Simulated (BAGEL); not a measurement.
# HF/STO-3G (density fitting with cc-pvqz-jkfit) run of C5H8O2 (acetylacetone (keto form))

What is the vertical ionisation energy of C5H8O2 (acetylacetone (keto form)) at HF/STO-3G (density fitting with cc-pvqz-jkfit)? 

The results are computed with BAGEL 1.2.2.

2 further runs of the same task are left out: 2 set aside as unsound or not needed.

## 1. The structure to begin with

C5H8O2 has 15 atoms, charge 0, and is taken as a singlet. SMILES: `CC(=O)CC(C)=O`. The coordinates come from a PBE0-D4/def2-TZVP relaxation. This is one conformer, not always the lowest.

Bond lengths: C1–C2 1.498 Å, C2–O3 1.205 Å, C2–C4 1.523 Å, C4–C5 1.523 Å, C5–C6 1.498 Å, C5–O7 1.205 Å, C1–H8 1.088 Å, C1–H9 1.094 Å, C1–H10 1.094 Å, C4–H11 1.090 Å, C4–H12 1.090 Å, C6–H13 1.088 Å, C6–H14 1.094 Å, C6–H15 1.094 Å. Some angles: C1–C2–O3 123.4°, C1–C2–C4 115.8°, O3–C2–C4 120.7°, C2–C4–C5 107.1°, C4–C5–C6 115.8°, C4–C5–O7 120.7°, C6–C5–O7 123.4°, C2–C1–H8 110.5°, C2–C1–H9 109.3°, C2–C1–H10 109.8°.

## 2. A single-point energy at HF/STO-3G (density fitting with cc-pvqz-jkfit)

The input, input.json:

```json
{ "bagel" : [

{
  "title" : "molecule",
  "basis" : "sto-3g",
  "df_basis" : "cc-pvqz-jkfit",
  "angstrom" : true,
  "geometry" : [
    { "atom" : "C", "xyz" : [   -1.246790,    1.404960,   -1.197430 ] },
    { "atom" : "C", "xyz" : [   -0.047030,    0.511730,   -1.113160 ] },
    { "atom" : "O", "xyz" : [    1.038310,    0.818220,   -1.536800 ] },
    { "atom" : "C", "xyz" : [   -0.257300,   -0.817030,   -0.398680 ] },
    { "atom" : "C", "xyz" : [    0.025440,   -0.579860,    1.079180 ] },
    { "atom" : "C", "xyz" : [    1.448310,   -0.765260,    1.509870 ] },
    { "atom" : "O", "xyz" : [   -0.851520,   -0.224100,    1.824690 ] },
    { "atom" : "H", "xyz" : [   -0.964220,    2.386950,   -1.571630 ] },
    { "atom" : "H", "xyz" : [   -1.986100,    0.954180,   -1.866590 ] },
    { "atom" : "H", "xyz" : [   -1.719030,    1.483740,   -0.214080 ] },
    { "atom" : "H", "xyz" : [   -1.288930,   -1.154460,   -0.498010 ] },
    { "atom" : "H", "xyz" : [    0.439550,   -1.542820,   -0.817740 ] },
    { "atom" : "H", "xyz" : [    1.584770,   -0.416860,    2.531720 ] },
    { "atom" : "H", "xyz" : [    2.114560,   -0.233550,    0.824620 ] },
    { "atom" : "H", "xyz" : [    1.709980,   -1.825820,    1.444030 ] }
  ]
},
{
  "title" : "hf"
},
{
  "title" : "print",
  "file" : "orbitals.molden",
  "orbitals" : true
}

]}
```

On the command line:

```sh
$ BAGEL_NUM_THREADS=1 BAGEL input.json > input.out
```

What it wrote:

```text
* using 1 threads per process

  ===============================================================
  ===============================================================

  *** Geometry ***

  { "atom" : "C", "xyz" : [     -2.356092,      2.654990,     -2.262815 ] },
  { "atom" : "C", "xyz" : [     -0.088874,      0.967030,     -2.103568 ] },
  { "atom" : "O", "xyz" : [      1.962122,      1.546212,     -2.904131 ] },
  { "atom" : "C", "xyz" : [     -0.486227,     -1.543963,     -0.753396 ] },
  { "atom" : "C", "xyz" : [      0.048075,     -1.095777,      2.039355 ] },
  { "atom" : "C", "xyz" : [      2.736909,     -1.446132,      2.853241 ] },
  { "atom" : "O", "xyz" : [     -1.609140,     -0.423488,      3.448164 ] },
  { "atom" : "H", "xyz" : [     -1.822112,      4.510682,     -2.969950 ] },
  { "atom" : "H", "xyz" : [     -3.753185,      1.803139,     -3.527344 ] },
  { "atom" : "H", "xyz" : [     -3.248496,      2.803862,     -0.404553 ] },
  { "atom" : "H", "xyz" : [     -2.435725,     -2.181613,     -0.941103 ] },
  { "atom" : "H", "xyz" : [      0.830629,     -2.915507,     -1.545305 ] },
  { "atom" : "H", "xyz" : [      2.994781,     -0.787751,      4.784257 ] },
  { "atom" : "H", "xyz" : [      3.995939,     -0.441346,      1.558306 ] },
  { "atom" : "H", "xyz" : [      3.231394,     -3.450300,      2.728821 ] },

  Number of auxiliary basis functions:     1150

  Since a DF basis is specified, we compute 2- and 3-index integrals:
    o Being stored without compression. Storage requirement is 0.017 GB

  Number of basis functions:       43
  Number of electrons      :       54

    * METHOD: MOLECULE                             3.15

  *** RHF ***

  === Nuclear Repulsion ===
   298.1059054608

      * DIIS with orbital gradients will be used.

  === RHF iteration (sto-3g) ===
      0       -339.04095826          0.02265944           0.17
      1       -339.20427577          0.01751971           0.14
      2       -339.33370729          0.00166341           0.14
      3       -339.33767999          0.00050172           0.14
      4       -339.33804806          0.00017665           0.15
      5       -339.33808945          0.00004187           0.14
      6       -339.33809131          0.00001087           0.14
      7       -339.33809149          0.00000551           0.14
      8       -339.33809154          0.00000285           0.14
      9       -339.33809156          0.00000139           0.14
     10       -339.33809157          0.00000026           0.14
     11       -339.33809157          0.00000009           0.14
     12       -339.33809157          0.00000003           0.14
     13       -339.33809157          0.00000001           0.14
     14       -339.33809157          0.00000001           0.14
    * SCF iteration converged.

    * Permanent dipole moment:
           (    0.113012,     0.359236,     0.174414) a.u.

    * METHOD: HF                                   2.50

    * METHOD: PRINT                                0.00

  ===============================================================
```

It took 8.4 s on 1 thread of Intel Xeon 6975P-C (Granite Rapids), shared host; peak memory 0.15 GiB.

## 3. The doublet cation

The input, input.json:

```json
{ "bagel" : [

{
  "title" : "molecule",
  "basis" : "sto-3g",
  "df_basis" : "cc-pvqz-jkfit",
  "angstrom" : true,
  "geometry" : [
    { "atom" : "C", "xyz" : [      -1.246790,       1.404960,      -1.197430 ] },
    { "atom" : "C", "xyz" : [      -0.047030,       0.511730,      -1.113160 ] },
    { "atom" : "O", "xyz" : [       1.038310,       0.818220,      -1.536800 ] },
    { "atom" : "C", "xyz" : [      -0.257300,      -0.817030,      -0.398680 ] },
    { "atom" : "C", "xyz" : [       0.025440,      -0.579860,       1.079180 ] },
    { "atom" : "C", "xyz" : [       1.448310,      -0.765260,       1.509870 ] },
    { "atom" : "O", "xyz" : [      -0.851520,      -0.224100,       1.824690 ] },
    { "atom" : "H", "xyz" : [      -0.964220,       2.386950,      -1.571630 ] },
    { "atom" : "H", "xyz" : [      -1.986100,       0.954180,      -1.866590 ] },
    { "atom" : "H", "xyz" : [      -1.719030,       1.483740,      -0.214080 ] },
    { "atom" : "H", "xyz" : [      -1.288930,      -1.154460,      -0.498010 ] },
    { "atom" : "H", "xyz" : [       0.439550,      -1.542820,      -0.817740 ] },
    { "atom" : "H", "xyz" : [       1.584770,      -0.416860,       2.531720 ] },
    { "atom" : "H", "xyz" : [       2.114560,      -0.233550,       0.824620 ] },
    { "atom" : "H", "xyz" : [       1.709980,      -1.825820,       1.444030 ] }
  ]
},

{
  "title" : "uhf",
  "charge" : 1,
  "nopen" : 1
},

{
  "title" : "print",
  "file" : "orbitals.molden",
  "orbitals" : true
}

]}
```

On the command line:

```sh
$ BAGEL_NUM_THREADS=1 BAGEL input.json > input.out
```

What it wrote:

```text
* using 1 threads per process

  ===============================================================
  ===============================================================

  *** Geometry ***

  { "atom" : "C", "xyz" : [     -2.356092,      2.654990,     -2.262815 ] },
  { "atom" : "C", "xyz" : [     -0.088874,      0.967030,     -2.103568 ] },
  { "atom" : "O", "xyz" : [      1.962122,      1.546212,     -2.904131 ] },
  { "atom" : "C", "xyz" : [     -0.486227,     -1.543963,     -0.753396 ] },
  { "atom" : "C", "xyz" : [      0.048075,     -1.095777,      2.039355 ] },
  { "atom" : "C", "xyz" : [      2.736909,     -1.446132,      2.853241 ] },
  { "atom" : "O", "xyz" : [     -1.609140,     -0.423488,      3.448164 ] },
  { "atom" : "H", "xyz" : [     -1.822112,      4.510682,     -2.969950 ] },
  { "atom" : "H", "xyz" : [     -3.753185,      1.803139,     -3.527344 ] },
  { "atom" : "H", "xyz" : [     -3.248496,      2.803862,     -0.404553 ] },
  { "atom" : "H", "xyz" : [     -2.435725,     -2.181613,     -0.941103 ] },
  { "atom" : "H", "xyz" : [      0.830629,     -2.915507,     -1.545305 ] },
  { "atom" : "H", "xyz" : [      2.994781,     -0.787751,      4.784257 ] },
  { "atom" : "H", "xyz" : [      3.995939,     -0.441346,      1.558306 ] },
  { "atom" : "H", "xyz" : [      3.231394,     -3.450300,      2.728821 ] },

  Number of auxiliary basis functions:     1150

  Since a DF basis is specified, we compute 2- and 3-index integrals:
    o Being stored without compression. Storage requirement is 0.017 GB

  Number of basis functions:       43
  Number of electrons      :       54

    * METHOD: MOLECULE                             2.29

  *** Open-shell HF ***

  === Nuclear Repulsion ===
   298.1059054608

      * DIIS with orbital gradients will be used.

  === UHF iteration (sto-3g) ===
      0       -338.74257597          0.04874162           0.24
      1       -338.86534251          0.04345516           0.49
      2       -338.95251823          0.03163215           0.41
      3       -339.06700798          0.00215260           0.22
      4       -339.07333349          0.00169200           0.23
      5       -339.07938693          0.00140245           0.23
      6       -339.08956906          0.00064520           0.23
      7       -339.09169691          0.00030078           0.27
      8       -339.09227466          0.00022062           0.23
      9       -339.09255098          0.00016513           0.23
     10       -339.09267833          0.00014763           0.23
     11       -339.09284580          0.00010005           0.24
     12       -339.09288074          0.00008160           0.31
     13       -339.09288929          0.00007726           0.31
     14       -339.09289501          0.00008487           0.31
     15       -339.09289176          0.00007608           0.29
     16       -339.09288574          0.00005140           0.29
     17       -339.09288533          0.00003882           0.28
     18       -339.09288394          0.00001952           0.28
     19       -339.09288425          0.00001368           0.28
     20       -339.09288469          0.00001108           0.28
     21       -339.09288467          0.00000834           0.28
     22       -339.09288459          0.00000362           0.28
     23       -339.09288458          0.00000129           0.28
     24       -339.09288458          0.00000113           0.32
     25       -339.09288458          0.00000041           0.34
     26       -339.09288458          0.00000020           0.34
     27       -339.09288458          0.00000017           0.33
     28       -339.09288458          0.00000012           0.33
     29       -339.09288458          0.00000004           0.32
     30       -339.09288458          0.00000001           0.30
     31       -339.09288458          0.00000001           0.30
    * SCF iteration converged.

    * S^2 (UHF) is 1.2256

    * Permanent dipole moment:
           (    0.118898,     0.378250,     0.183734) a.u.

    * METHOD: UHF                                  9.53

    * METHOD: PRINT                                0.00

  ===============================================================
```

Wall time 14 s (1 thread of Intel Xeon 6975P-C (Granite Rapids), shared host); peak memory 0.14 GiB.

## 4. Results

Level: HF/STO-3G (density fitting with cc-pvqz-jkfit).

```
                                          quantity          value
                      singlet C5H8O2: total energy  -339.33809 Eh
                     singlet C5H8O2: dipole moment         1.05 D
                       singlet C5H8O2: HOMO energy       -8.62 eV
                       singlet C5H8O2: LUMO energy        7.24 eV
                     singlet C5H8O2: HOMO–LUMO gap       15.86 eV
                      doublet cation: total energy  -339.09288 Eh
                              doublet cation: ⟨S²⟩          1.226
vertical ionisation energy (to the doublet cation)       6.672 eV
```

The vertical ionisation energy comes to 6.67 eV (644 kJ/mol). −ε(HOMO) before ionisation, 8.62 eV, is 1.95 eV above this ionisation energy. In a minimal basis such a difference can be off by several eV, whatever the method. ⟨S²⟩ (doublet cation) is 1.23 where a pure doublet has 0.75: the reference is spin-contaminated.
